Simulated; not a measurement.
# An O vacancy in antifluorite Li2O, 95 atoms, charge 0, part 2 of 2

PAW.

## Step 5: HSE06 on the same atoms

The input, in.yaml:

```yaml
crystal:
  lattice:
    - [9.159774, 0.000000, 0.000000]
    - [0.000000, 9.159774, 0.000000]
    - [0.000000, 0.000000, 9.159774]
  atoms:
    - { symbol: Li, position: [0.373701, 0.122243, 0.123054] }
    - { symbol: Li, position: [0.374448, 0.121472, 0.625667] }
    - { symbol: Li, position: [0.376551, 0.623361, 0.124037] }
    - { symbol: Li, position: [0.367088, 0.633882, 0.633828] }
    - { symbol: Li, position: [0.874239, 0.124830, 0.122455] }
    - { symbol: Li, position: [0.886019, 0.119571, 0.631500] }
    - { symbol: Li, position: [0.877665, 0.625033, 0.120934] }
    - { symbol: Li, position: [0.880056, 0.629066, 0.626719] }
    - { symbol: Li, position: [0.126019, 0.375378, 0.125899] }
    - { symbol: Li, position: [0.101029, 0.375438, 0.624902] }
    - { symbol: Li, position: [0.124611, 0.875158, 0.124694] }
    - { symbol: Li, position: [0.125265, 0.875453, 0.625483] }
    - { symbol: Li, position: [0.625378, 0.379605, 0.113243] }
    - { symbol: Li, position: [0.590374, 0.398302, 0.666765] }
    - { symbol: Li, position: [0.624102, 0.875174, 0.123323] }
    - { symbol: Li, position: [0.625771, 0.880039, 0.622916] }
    - { symbol: Li, position: [0.125450, 0.126051, 0.375772] }
    - { symbol: Li, position: [0.123286, 0.124437, 0.876227] }
    - { symbol: Li, position: [0.125544, 0.625404, 0.375773] }
    - { symbol: Li, position: [0.124103, 0.625238, 0.875522] }
    - { symbol: Li, position: [0.613544, 0.097307, 0.362007] }
    - { symbol: Li, position: [0.622396, 0.124491, 0.872532] }
    - { symbol: Li, position: [0.643978, 0.585094, 0.385733] }
    - { symbol: Li, position: [0.624311, 0.628385, 0.881343] }
    - { symbol: Li, position: [0.124553, 0.125177, 0.125356] }
    - { symbol: Li, position: [0.127741, 0.125268, 0.625688] }
    - { symbol: Li, position: [0.127003, 0.625062, 0.124908] }
    - { symbol: Li, position: [0.124909, 0.625153, 0.624201] }
    - { symbol: Li, position: [0.624725, 0.123821, 0.117890] }
    - { symbol: Li, position: [0.619694, 0.135414, 0.622207] }
    - { symbol: Li, position: [0.626999, 0.628198, 0.128941] }
    - { symbol: Li, position: [0.639184, 0.629321, 0.629690] }
    - { symbol: Li, position: [0.385831, 0.370021, 0.377890] }
    - { symbol: Li, position: [0.373563, 0.374986, 0.882062] }
    - { symbol: Li, position: [0.375043, 0.877867, 0.374473] }
    - { symbol: Li, position: [0.374977, 0.874726, 0.874789] }
    - { symbol: Li, position: [0.879172, 0.389342, 0.370125] }
    - { symbol: Li, position: [0.877969, 0.377161, 0.870810] }
    - { symbol: Li, position: [0.874952, 0.874943, 0.375605] }
    - { symbol: Li, position: [0.874846, 0.877103, 0.874886] }
    - { symbol: Li, position: [0.374282, 0.372607, 0.127483] }
    - { symbol: Li, position: [0.346931, 0.364075, 0.637886] }
    - { symbol: Li, position: [0.374118, 0.873580, 0.123917] }
    - { symbol: Li, position: [0.375787, 0.875841, 0.624370] }
    - { symbol: Li, position: [0.878185, 0.374595, 0.118382] }
    - { symbol: Li, position: [0.834566, 0.394476, 0.613993] }
    - { symbol: Li, position: [0.874995, 0.874410, 0.124279] }
    - { symbol: Li, position: [0.875148, 0.875921, 0.624036] }
    - { symbol: Li, position: [0.371120, 0.124793, 0.374261] }
    - { symbol: Li, position: [0.371934, 0.123850, 0.876947] }
    - { symbol: Li, position: [0.369254, 0.636190, 0.368481] }
    - { symbol: Li, position: [0.374640, 0.624549, 0.877433] }
    - { symbol: Li, position: [0.883618, 0.117136, 0.366051] }
    - { symbol: Li, position: [0.873196, 0.126755, 0.875916] }
    - { symbol: Li, position: [0.878752, 0.630191, 0.373093] }
    - { symbol: Li, position: [0.874751, 0.627817, 0.878801] }
    - { symbol: Li, position: [0.130200, 0.376151, 0.377030] }
    - { symbol: Li, position: [0.125020, 0.374280, 0.876615] }
    - { symbol: Li, position: [0.125301, 0.875593, 0.374448] }
    - { symbol: Li, position: [0.125033, 0.874966, 0.875252] }
    - { symbol: Li, position: [0.648178, 0.340687, 0.332593] }
    - { symbol: Li, position: [0.629337, 0.375644, 0.886265] }
    - { symbol: Li, position: [0.625351, 0.851549, 0.374976] }
    - { symbol: Li, position: [0.625106, 0.876325, 0.874010] }
    - { symbol: O, position: [0.999841, 0.000301, 0.000039] }
    - { symbol: O, position: [0.002355, 0.999357, 0.499568] }
    - { symbol: O, position: [0.004432, 0.500503, 0.999468] }
    - { symbol: O, position: [0.999498, 0.505315, 0.498677] }
    - { symbol: O, position: [0.498969, 0.998846, 0.998538] }
    - { symbol: O, position: [0.497863, 0.999725, 0.499782] }
    - { symbol: O, position: [0.497715, 0.499871, 0.001066] }
    - { symbol: O, position: [0.248655, 0.249230, 0.001568] }
    - { symbol: O, position: [0.249418, 0.248127, 0.500256] }
    - { symbol: O, position: [0.250082, 0.750069, 0.999912] }
    - { symbol: O, position: [0.249117, 0.752633, 0.500379] }
    - { symbol: O, position: [0.749570, 0.247954, 0.998734] }
    - { symbol: O, position: [0.664111, 0.414441, 0.499812] }
    - { symbol: O, position: [0.750295, 0.754641, 0.000294] }
    - { symbol: O, position: [0.755110, 0.749674, 0.501114] }
    - { symbol: O, position: [0.249480, 0.999986, 0.249853] }
    - { symbol: O, position: [0.249762, 0.999704, 0.750187] }
    - { symbol: O, position: [0.253488, 0.499496, 0.251717] }
    - { symbol: O, position: [0.245601, 0.500741, 0.753017] }
    - { symbol: O, position: [0.750512, 0.995961, 0.246981] }
    - { symbol: O, position: [0.749170, 0.003703, 0.748102] }
    - { symbol: O, position: [0.756269, 0.498896, 0.229481] }
    - { symbol: O, position: [0.748714, 0.506399, 0.770004] }
    - { symbol: O, position: [0.001081, 0.250387, 0.249025] }
    - { symbol: O, position: [0.999190, 0.247374, 0.752598] }
    - { symbol: O, position: [0.001785, 0.750590, 0.249380] }
    - { symbol: O, position: [0.000399, 0.752041, 0.750464] }
    - { symbol: O, position: [0.498592, 0.242275, 0.242386] }
    - { symbol: O, position: [0.492086, 0.248986, 0.757566] }
    - { symbol: O, position: [0.497335, 0.749303, 0.247438] }
    - { symbol: O, position: [0.500022, 0.751421, 0.750986] }
  symmetry: { detect: false }
kpoints:
  mp_grid: { grid: [1, 1, 1], shift: [0.25, 0.25, 0.25] }
hamiltonian:
  xc: hse06
scf:
  occupations: { method: fermi_dirac, width: 0.01 }
output:
  forces: true
  eigenvalues: true
  populations: true
  eigenstates: { kpoints: [[0.25, 0.25, 0.25]], e_range: [-6.0, 6.0], localisation: true }
```

Launch:

```bash
$ dft run in.yaml --threads 8 --pin off --max-ram 118750MiB --runs-dir r --events-out ev --progress --plain --backend cuda --devices 0, --max-vram 170GiB
```

The log of this run was not kept. Its report gave:

| item | value |
| --- | --- |
| plane waves | 15155 |
| k points | 1 |
| bands | 284 |
| electrons | 378 |
| SCF iterations | 22 |
| outer exchange loops | 2 |
| free energy (eV) | -30778.4092 |
| E at zero smearing (eV) | -30778.4092 |
| Fermi energy (eV) | 6.642 |
| largest force (eV/Å) | 0.104 on atom 61 |

Wall time 11 s (1 × NVIDIA GB200 with 8 threads of Arm Neoverse-V2, shared host); peak host memory 2.9 GiB.

At the single k point (¼, ¼, ¼) the filled levels end at 6.190 eV and the empty ones begin at 7.094 eV, a spacing of 0.90 eV.

The states next to the gap (eigenstates.tsv), from the top filled level:

| level (eV) | spin | filling | atoms sharing it | main element | its share | largest atom |
| --- | --- | --- | --- | --- | --- | --- |
| 0.00 | both | 2.00 | 20.3 | Li | 0.82 | – |
| 0.90 | both | 0.00 | 17.8 | Li | 0.75 | O77 (0.12) |

## Step 6: Results

What follows sums up all 2 parts.

| level | time | top filled to lowest empty (eV) |
| --- | --- | --- |
| PBEsol, relaxation | 2.7 s (GPU) | 2.72 |
| HSE06 | 11 s (GPU) | 3.74 |
| HSE06, at the band's top | 11 s (GPU) | 0.90 |

```
                   quantity                             value
                 relaxation  4 recorded steps, 0.47 eV gained
              largest shift                     0.09 Å (Li23)
barrier forwards, backwards                     4.09, 4.09 eV
                       jump                       O by 3.27 Å
            band iterations                                17
    top less start by HSE06                           4.58 eV
```

**In words.** The relaxation lowers the energy by 0.47 eV; the largest shift is 0.09 Å (Li23). The PBEsol barrier is 4.09 eV forwards and 4.09 eV back, about 158 times kT at 300 K. The cell's size and k points aren't converged for it. The program's check left the order of the top open. On the same two geometries HSE06 gives 4.58 eV. At the same k points, PBEsol gives a spacing 1.02 eV smaller than the 3.74 eV of HSE06. In a defect cell this spacing can involve defect levels, so it need not be the gap.
